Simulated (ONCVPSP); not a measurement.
# An ONCV potential for thallium, from input to tests

Do these settings give a usable potential? It is generated, then checked for transferability, scattering, ghosts and hardness.

Program: ONCVPSP 4.0.1. Reference atom: PBE, scalar-relativistic, spherical and spin-unpolarised. All values are calculated.

1 further run of the same task is left out (set aside as unsound or not needed).

## (1) Starting point

Typed settings, in words:

* element: thallium (Tl, Z = 81)
* type: optimised norm-conserving Vanderbilt (ONCV)
* frozen core: [Xe] 4f14
* valence charge: 13
* reference configuration: 5d10 6s2 6p1
* partial waves: 6s: rc 2.15 bohr, ncon 3, nbas 6, qcut 2.7 1/bohr, 2 projectors, debl 0.25 Ha; 6p: rc 2.75 bohr, ncon 5, nbas 9, qcut 2.7 1/bohr, 2 projectors, debl 0.8 Ha; 5d: rc 1.90 bohr, ncon 4, nbas 9, qcut 9.4 1/bohr, 2 projectors, debl 3.4 Ha
* local potential: polynomial inside 1.30 bohr (lpopt 5, dvloc0 0 Ha)
* core correction: Teter function, fcfact 2.75, rcfact 1.7

The nodes and maxima of the atom's own shells, from an earlier all-electron run, set the scale for the radii.

All-electron outer shells of the reference configuration (PBE, scalar-relativistic, ld1.x):

| shell | level (eV) | outermost node (bohr) | outermost maximum (bohr) |
| --- | --- | --- | --- |
| 4f | -114.03 | – | 0.36 |
| 5p | -76.10 | 0.50 | 0.91 |
| 5d | -15.49 | 0.53 | 1.11 |
| 6s | -9.55 | 1.04 | 2.08 |
| 6p | -2.37 | 1.23 | 2.91 |

## (2) The generation run

The input, Tl.dat:

```
# ATOM AND REFERENCE CONFIGURATION
# atsym  z   nc   nv     iexc    psfile
  Tl 81.00   12    3        4      upf
#
#   n    l    f
    1    0    2.00
    2    0    2.00
    2    1    6.00
    3    0    2.00
    3    1    6.00
    3    2   10.00
    4    0    2.00
    4    1    6.00
    4    2   10.00
    4    3   14.00
    5    0    2.00
    5    1    6.00
    5    2   10.00
    6    0    2.00
    6    1    1.00
#
# PSEUDOPOTENTIAL AND OPTIMIZATION
# lmax
    2
#
#   l,   rc,      ep,       ncon, nbas, qcut
    0    2.15    0.00    3    6    2.70
    1    2.75    0.00    5    9    2.70
    2    1.90    0.00    4    9    9.40
#
# LOCAL POTENTIAL
# lloc, lpopt,  rc(5),   dvloc0
    4    5    1.30    0.00
#
# VANDERBILT-KLEINMAN-BYLANDER PROJECTORs
# l, nproj, debl
    0    2    0.25
    1    2    0.80
    2    2    3.40
#
# MODEL CORE CHARGE
# icmod, fcfact, rcfact
    3    2.75    1.70
#
# LOG DERIVATIVE ANALYSIS
# epsh1, epsh2, depsh
   -2.00    5.00    0.02
#
# OUTPUT GRID
# rlmax, drl
    6.00    0.01
#
# TEST CONFIGURATIONS
# ncnf
    4
# nvcnf
#   n    l    f
    3
    5    2   10.00
    6    0    2.00
    6    1    0.00
#
    3
    5    2   10.00
    6    0    1.00
    6    1    0.00
#
    3
    5    2   10.00
    6    0    0.00
    6    1    0.00
#
    3
    5    2    9.00
    6    0    0.00
    6    1    0.00
#
```

Launch:

```
$ oncvpsp.x < Tl.dat > Tl.out
```

The output, Tl.out (without the consistency checks and plot data):

```text
ONCVPSP  (Optimized Norm-Conservinng Vanderbilt PSeudopotential)
scalar-relativistic version 4.0.1

#   n    l    f        energy (Ha)
    1    0    2.00    -3.1471668E+03
    2    0    2.00    -5.6033831E+02
    2    1    6.00    -4.8183772E+02
    3    0    2.00    -1.3374832E+02
    3    1    6.00    -1.1116036E+02
    3    2   10.00    -8.7788477E+01
    4    0    2.00    -2.9852210E+01
    4    1    6.00    -2.2449992E+01
    4    2   10.00    -1.3781815E+01
    4    3   14.00    -4.1903371E+00
    5    0    2.00    -4.8141927E+00
    5    1    6.00    -2.7965169E+00
    5    2   10.00    -5.6909593E-01
    6    0    2.00    -3.5081799E-01
    6    1    1.00    -8.7111997E-02

Reference configufation results
  iterations    24
  all-electron total energy (Ha)   -2.02459454D+04

Begin loop to  construct optimized pseudo wave functions
and semi-local pseudopoentials for all angular momenta

WARNING wellstate: negative energy specified for n= 7 l=  0
WARNING scattering state with energy  0.25000000
WARNING will be used for the first projector

   Wellstate for l =  0  n =  7
     eigenvalue =   0.2500
     asymptotic potential =   0.7500
     half-point radius =  6.1840

Calculating optimized projector #   1

 for l=   0

    Fraction of norm inside rc  0.401858
    Optimizing pswf for qcut=   2.69 a_B^-1,  ecut=   3.63 Ha
    Residual kinetic energy error=  6.98D-03 Ha

    Energy error per electron        Cutoff
         Ha          eV             Ha
         0.01000     0.27211        3.36
         0.00100     0.02721       15.07
         0.00010     0.00272       24.94
         0.00001     0.00027       51.19

Calculating optimized projector #   2

 for l=   0

    Fraction of norm inside rc  0.132220
    Optimizing pswf for qcut=   2.69 a_B^-1,  ecut=   3.63 Ha
    Residual kinetic energy error=  5.45D-03 Ha

    Energy error per electron        Cutoff
         Ha          eV             Ha
         0.01000     0.27211        3.16
         0.00100     0.02721        7.99
         0.00010     0.00272       24.52
         0.00001     0.00027       43.83

   Wellstate for l =  1  n =  7
     eigenvalue =   0.7129
     asymptotic potential =   1.2129
     half-point radius =  4.8142

Calculating optimized projector #   1

 for l=   1

    Fraction of norm inside rc  0.272391
    Optimizing pswf for qcut=   2.70 a_B^-1,  ecut=   3.65 Ha
    Residual kinetic energy error=  1.20D-03 Ha

    Energy error per electron        Cutoff
         Ha          eV             Ha
         0.01000     0.27211        0.93
         0.00100     0.02721        3.88
         0.00010     0.00272       22.85
         0.00001     0.00027       32.36

Calculating optimized projector #   2

 for l=   1

    Fraction of norm inside rc  0.279175
    Optimizing pswf for qcut=   2.70 a_B^-1,  ecut=   3.65 Ha
    Residual kinetic energy error=  6.62D-03 Ha

    Energy error per electron        Cutoff
         Ha          eV             Ha
         0.01000     0.27211        3.33
         0.00100     0.02721        8.23
         0.00010     0.00272       36.28
         0.00001     0.00027       44.26

   Wellstate for l =  2  n =  7
     eigenvalue =   2.8309
     asymptotic potential =   3.3309
     half-point radius =  3.2348

Calculating optimized projector #   1

 for l=   2

    Fraction of norm inside rc  0.839143
    Optimizing pswf for qcut=   9.41 a_B^-1,  ecut=  44.26 Ha
    Residual kinetic energy error=  3.98D-09 Ha

    Energy error per electron        Cutoff
         Ha          eV             Ha
         0.01000     0.27211       19.34
         0.00100     0.02721       24.94
         0.00010     0.00272       29.74
         0.00001     0.00027       33.88

Calculating optimized projector #   2

 for l=   2

    Fraction of norm inside rc  0.174088
    Optimizing pswf for qcut=   9.41 a_B^-1,  ecut=  44.26 Ha
    Residual kinetic energy error=  6.68D-09 Ha

    Energy error per electron        Cutoff
         Ha          eV             Ha
         0.01000     0.27211       19.39
         0.00100     0.02721       24.83
         0.00010     0.00272       29.87
         0.00001     0.00027       34.50

Construct Vanderbilt / Kleinmman-Bylander projectors

B matrix Hermiticity error, ll=   0
   1   2    3.5630E-05

  Orthonormal projector coefficients  8.8358E+00  1.0545E+00

B matrix Hermiticity error, ll=   1
   1   2    3.8203E-05

  Orthonormal projector coefficients  5.4334E+00  6.7213E-01

B matrix Hermiticity error, ll=   2
   1   2   -4.9541E-04

  Orthonormal projector coefficients  3.4451E+00  4.7568E-01

Model core correction analysis
  based on d2Exc/dn_idn_j

d2excae - all-electron derivatives

   -1.854510D-02   -8.848810D-03   -3.204869D-03
   -8.848215D-03   -2.345466D-02   -1.710948D-02
   -3.204059D-03   -1.710818D-02   -2.467907D-02

d2excps - pseudofunction derivatives with no core correction

   -2.791481D-02   -1.063363D-02   -3.626907D-03
   -1.063291D-02   -2.389266D-02   -1.740651D-02
   -3.626067D-03   -1.740536D-02   -2.481982D-02

rms 2nd derivative error    3.247333E-03

rmatch, rhocmatch    1.1189    7.2737

Teter function model core charge with specified parameters

d2excps - pseudofunction derivatives with core correction

   -1.807318D-02   -8.463403D-03   -3.214771D-03
   -8.463097D-03   -2.136590D-02   -1.643148D-02
   -3.214065D-03   -1.642965D-02   -2.426159D-02

rms 2nd derivative error    8.149335E-04

Pseudoatom total energy  -51.062324

Diagnostic tests using Vanderbilt-Kleinman-Bylander pseudopotentials
  1 or more projectors used as specified by nproj input data

   l    rcore       rmatch      e in        delta e   norm test  slope test

   0   2.1606073   2.2262080  -0.3508180   0.0000457   1.0000622   1.0007984
   0   2.1606073   2.2262080   0.2500000   0.0001204   1.0001486   1.0001486

   1   2.7611694   2.8450045  -0.0871120   0.0000000   1.0000209   0.9999878
   1   2.7611694   2.8450045   0.7128880   0.0000005   1.0001141   1.0001141

   2   1.9055408   1.9633971  -0.5690959   0.0000012   1.0001140   1.0001286
   2   1.9055408   1.9633971   2.8309041   0.0000757   1.0002386   1.0002386

 Testing for bound ghosts
   n   l    E NL Schr. Eq   E Basis Diag.   E Cutoff

       0                       -4.697915     26.81  WARNING - GHOST(-)
   1   0       -0.350772       -0.348805     26.81

       1                       -0.846947     51.59  WARNING - GHOST(-)
   2   1       -0.087112       -0.080973     51.59

   3   2       -0.569095       -0.568980    122.32

 Testing for highly-localized positive-energy ghosts
       l    <radius>/rc     E Basis Diag.   E Cutoff

Test configuration 0

   n   l     f        eae           eps        diff
   1   0  2.0000-3147.16675197
   2   0  2.0000 -560.33830978
   2   1  6.0000 -481.83771902
   3   0  2.0000 -133.74832276
   3   1  6.0000 -111.16036230
   3   2 10.0000  -87.78847694
   4   0  2.0000  -29.85220981
   4   1  6.0000  -22.44999218
   4   2 10.0000  -13.78181525
   4   3 14.0000   -4.19033711
   5   0  2.0000   -4.81419271
   5   1  6.0000   -2.79651690
   5   2 10.0000   -0.56909593   -0.56909473    1.20D-06
   6   0  2.0000   -0.35081799   -0.35077226    4.57D-05
   6   1  1.0000   -0.08711200   -0.08711195    4.46D-08

    Total energies and differences
      AE_ref= -2.02459454D+04  AE_tst= -2.02459454D+04  dif=  0.00D+00
      PS_ref= -5.10623237D+01  PS_tst= -5.10623237D+01  dif=  2.13D-14
      PSP excitation error= -2.13D-14

Test configuration 1

   n   l     f        eae           eps        diff
   1   0  2.0000-3147.43528570
   2   0  2.0000 -560.60588505
   2   1  6.0000 -482.10536992
   3   0  2.0000 -134.01579520
   3   1  6.0000 -111.42784467
   3   2 10.0000  -88.05590087
   4   0  2.0000  -30.11968699
   4   1  6.0000  -22.71747031
   4   2 10.0000  -14.04927118
   4   3 14.0000   -4.45778222
   5   0  2.0000   -5.08175107
   5   1  6.0000   -3.06448956
   5   2 10.0000   -0.83623368   -0.83554250    6.91D-04
   6   0  2.0000   -0.59935124   -0.60013507   -7.84D-04

    Total energies and differences
      AE_ref= -2.02459454D+04  AE_tst= -2.02457555D+04  dif=  1.90D-01
      PS_ref= -5.10623237D+01  PS_tst= -5.08720612D+01  dif=  1.90D-01
      PSP excitation error= -3.76D-04

Test configuration 2

   n   l     f        eae           eps        diff
   1   0  2.0000-3147.82865530
   2   0  2.0000 -560.99584241
   2   1  6.0000 -482.49539932
   3   0  2.0000 -134.40598825
   3   1  6.0000 -111.81804434
   3   2 10.0000  -88.44588279
   4   0  2.0000  -30.51004359
   4   1  6.0000  -23.10776652
   4   2 10.0000  -14.43941547
   4   3 14.0000   -4.84785571
   5   0  2.0000   -5.47169460
   5   1  6.0000   -3.45463327
   5   2 10.0000   -1.21852848   -1.21963616   -1.11D-03
   6   0  1.0000   -0.93243611   -0.93707638   -4.64D-03

    Total energies and differences
      AE_ref= -2.02459454D+04  AE_tst= -2.02449918D+04  dif=  9.54D-01
      PS_ref= -5.10623237D+01  PS_tst= -5.01056690D+01  dif=  9.57D-01
      PSP excitation error= -3.11D-03

Test configuration 3

psatom: WARNING lschvkbb convergence error n,l,iter=   2   1   4
ea(ii),et,emin,emax -9.464769E-02 -1.041125E-01 -1.041125E-01 -1.041125E-01
run_config: WARNING for fully non-local PS atom, stg. 1
 WARNING no output for configuration 4

Test configuration 4

psatom: WARNING lschvkbb convergence error n,l,iter=   2   1   3
ea(ii),et,emin,emax -8.711195E-02 -9.582315E-02 -9.582315E-02 -9.582315E-02
run_config: WARNING for fully non-local PS atom, stg. 1
 WARNING no output for configuration 5
```

It took 4.9 s on 1 thread, shared host.

The projector energies used in the s channel were -0.351, 0.250 Ha; the program set a typed value aside.

All-electron and pseudo partial waves u(r) = r·R(r), from the program's wave files:

| r (bohr) | 6p AE | 6p PS | 6s AE | 6s PS |
| --- | --- | --- | --- | --- |
| 0.138 | -0.0936 | 0.0026 | -0.1567 | 0.0194 |
| 0.275 | 0.1150 | 0.0097 | 0.2077 | 0.0432 |
| 0.413 | 0.0851 | 0.0205 | 0.0782 | 0.0747 |
| 0.550 | -0.0833 | 0.0347 | -0.2253 | 0.1143 |
| 0.688 | -0.1994 | 0.0536 | -0.3519 | 0.1615 |
| 0.825 | -0.2228 | 0.0783 | -0.2888 | 0.2138 |
| 0.963 | -0.1765 | 0.1089 | -0.1194 | 0.2709 |
| 1.100 | -0.0922 | 0.1435 | 0.0807 | 0.3320 |
| 1.238 | 0.0072 | 0.1806 | 0.2705 | 0.3986 |
| 1.375 | 0.1057 | 0.2190 | 0.4274 | 0.4696 |
| 1.513 | 0.1970 | 0.2603 | 0.5484 | 0.5435 |
| 1.650 | 0.2764 | 0.3048 | 0.6333 | 0.6135 |
| 1.788 | 0.3440 | 0.3525 | 0.6879 | 0.6723 |
| 1.925 | 0.3994 | 0.3996 | 0.7171 | 0.7109 |
| 2.062 | 0.4438 | 0.4424 | 0.7265 | 0.7258 |
| 2.200 | 0.4788 | 0.4779 | 0.7207 | 0.7206 |
| 2.338 | 0.5052 | 0.5049 | 0.7033 | 0.7033 |
| 2.475 | 0.5240 | 0.5240 | 0.6780 | 0.6780 |
| 2.613 | 0.5367 | 0.5366 | 0.6469 | 0.6469 |
| 2.750 | 0.5439 | 0.5439 | 0.6124 | 0.6124 |
| 2.888 | 0.5466 | 0.5466 | 0.5756 | 0.5756 |
| 3.025 | 0.5456 | 0.5456 | 0.5382 | 0.5383 |
| 3.162 | 0.5416 | 0.5415 | 0.5009 | 0.5010 |
| 3.300 | 0.5349 | 0.5349 | 0.4641 | 0.4641 |
| 3.438 | 0.5261 | 0.5261 | 0.4285 | 0.4285 |
| 3.575 | 0.5157 | 0.5157 | 0.3946 | 0.3946 |

Densities times 4π (e/bohr³); a dash where the program caps the true core:

| r (bohr) | pseudo valence | true core | model core |
| --- | --- | --- | --- |
| 0.138 | 0.08789 | – | 19.67 |
| 0.413 | 2.48 | – | 17.22 |
| 0.688 | 7.795 | – | 13.16 |
| 0.963 | 8.771 | 14.98 | 8.705 |
| 1.238 | 5.76 | 4.07 | 4.925 |
| 1.513 | 3.039 | 0.9933 | 2.333 |
| 1.788 | 1.578 | 0.2309 | 0.8932 |
| 2.062 | 0.8585 | 0.05335 | 0.2606 |
| 2.338 | 0.4805 | 0.01223 | 0.04972 |
| 2.613 | 0.2795 | 0.002839 | 0.004054 |
| 2.888 | 0.1679 | 0.0006654 | 2.605e-05 |
| 3.162 | 0.1041 | 0.0001581 | 0.0004231 |
| 3.438 | 0.06599 | 3.754e-05 | 0.0001816 |

## (3) The configuration tests of the same run

2 tests gave no usable energy difference (5d10 6s0 6p0; 5d9 6s0 6p0).

The tests as a table, with energies relative to 5d10 6s2 6p1.

```csv
valence configuration,charge,ΔE all-electron (eV),error AE − PS (meV)
5d10 6s2 6p0,+1,5.167,-10
5d10 6s1 6p0,+2,25.947,-85
```

## (4) Logarithmic derivatives

Taken from the files of the generation run. The phase is arctan(r·R′/R) of the radial function R, unwrapped, with energies in Ha. A pole is an energy at which the radial function vanishes at the test radius. The pseudo phase is shifted by a multiple of π to meet the all-electron one at the reference energy. Levels narrower than the energy grid can be missing from the poles. Where the grid stepped over a known ghost or core level, its pole and its step of π were put in at the level's energy. The last column is the largest difference on the grid between −0.5 and +0.5 Ha.

```tsv
channel	radius (bohr)	reference (Ha)	poles AE	poles PS	window around the reference with phases within 0.05 rad (Ha)	largest difference near zero (rad)
s	2.19	-0.35	1.35	1.34	below 3.0	0.000
p	2.79	-0.09	0.94, 4.91	-0.85, 0.94, 4.17	-0.8 to 2.2	0.000
d	1.93	-0.57	-0.04	-0.04	the whole range	0.000
```

Phases (rad) along the scan:

| E (Ha) | p AE | p PS | d AE | d PS |
| --- | --- | --- | --- | --- |
| -1.98 | 1.331 | 4.470 | 1.116 | 1.116 |
| -1.62 | 1.291 | 4.430 | 0.969 | 0.969 |
| -1.26 | 1.227 | 4.366 | 0.588 | 0.588 |
| -0.90 | 1.104 | 4.235 | -0.513 | -0.513 |
| -0.54 | 0.772 | 0.773 | -1.262 | -1.262 |
| -0.18 | -0.388 | -0.388 | -1.512 | -1.512 |
| 0.18 | -1.211 | -1.211 | -1.640 | -1.640 |
| 0.54 | -1.447 | -1.447 | -1.734 | -1.735 |
| 0.90 | -1.560 | -1.560 | -1.828 | -1.828 |
| 1.26 | -1.644 | -1.644 | -1.944 | -1.944 |
| 1.62 | -1.737 | -1.739 | -2.124 | -2.124 |
| 1.98 | -1.896 | -1.909 | -2.466 | -2.466 |
| 2.34 | -2.421 | -2.572 | -3.129 | -3.130 |
| 2.70 | -3.944 | -4.127 | -3.816 | -3.816 |
| 3.06 | -4.401 | -4.475 | -4.175 | -4.175 |
| 3.42 | -4.539 | -4.592 | -4.353 | -4.353 |
| 3.78 | -4.606 | -4.658 | -4.457 | -4.457 |
| 4.14 | -4.650 | -4.708 | -4.524 | -4.524 |
| 4.50 | -4.682 | -4.761 | -4.572 | -4.572 |
| 4.86 | -4.709 | -4.838 | -4.609 | -4.609 |

## (5) Plane-wave cutoff and ghosts

From the same output: the cutoffs (Ha) at which the residual kinetic energy of the hardest occupied pseudo-wave falls to 1 and 0.1 mHa per electron are 25 Ha and 30 Ha.

The program's own ghost test: GHOST(-) flagged for s at -127.8 eV, p at -23.0 eV; no localised positive-energy state flagged.

Cutoff (Ha) at which the first wave of each channel reaches a given error (Ha per electron):

| error | s | p | d |
| --- | --- | --- | --- |
| 1.0e-02 | 3.4 | 0.9 | 19.3 |
| 3.2e-03 | 6.2 | 2.2 | 22.1 |
| 1.0e-03 | 15.1 | 3.9 | 24.9 |
| 3.2e-04 | 18.5 | 8.6 | 27.4 |
| 1.0e-04 | 24.9 | 22.8 | 29.7 |
| 3.2e-05 | 32.6 | 29.3 | 32.0 |
| 1.0e-05 | 51.2 | 32.4 | 33.9 |

## (6) Results

| quantity | value |
| --- | --- |
| cutoffs for 1 and 0.1 mHa per electron, occupied waves | 25 Ha and 30 Ha |
| bound ghosts | s at -127.84 eV, p at -23.05 eV |
| GHOST(+) flags | none at low energy |
| largest test error (AE − PS) | -85 meV, for 5d10 6s1 6p0 (2 tests unsolved) |
| largest phase difference near zero energy, channels read | 0.000 rad |
| rms error of d²Exc/dn², without and with the model core | 3.25 and 0.81 mHa |
| projector energies reset by the program | s: -0.351, 0.250 Ha |

In words: It has a bound ghost (s, p), a state that the atom doesn't have, and that rules the file out. Close by lies the frozen 5s level (-131.0 eV). The worst unpolarised test, 5d10 6s1 6p0, is off by 85 meV on 25.9 eV; by total energies transferability rates as fair where solved. Of the tests 2 gave no usable energy difference, which is a warning in itself. It counts as of middling hardness, with 25 Ha needed at the looser tolerance. At the looser tolerance the 5d wave is the slowest; 6s needs 15 Ha. Near zero energy the phases of the channels with partial waves agree within 0.001 rad. The pseudo curves have a pole with no partner nearby in the atom's: p at -0.85 Ha. These are tests on the free atom; a crystal test is still owed.
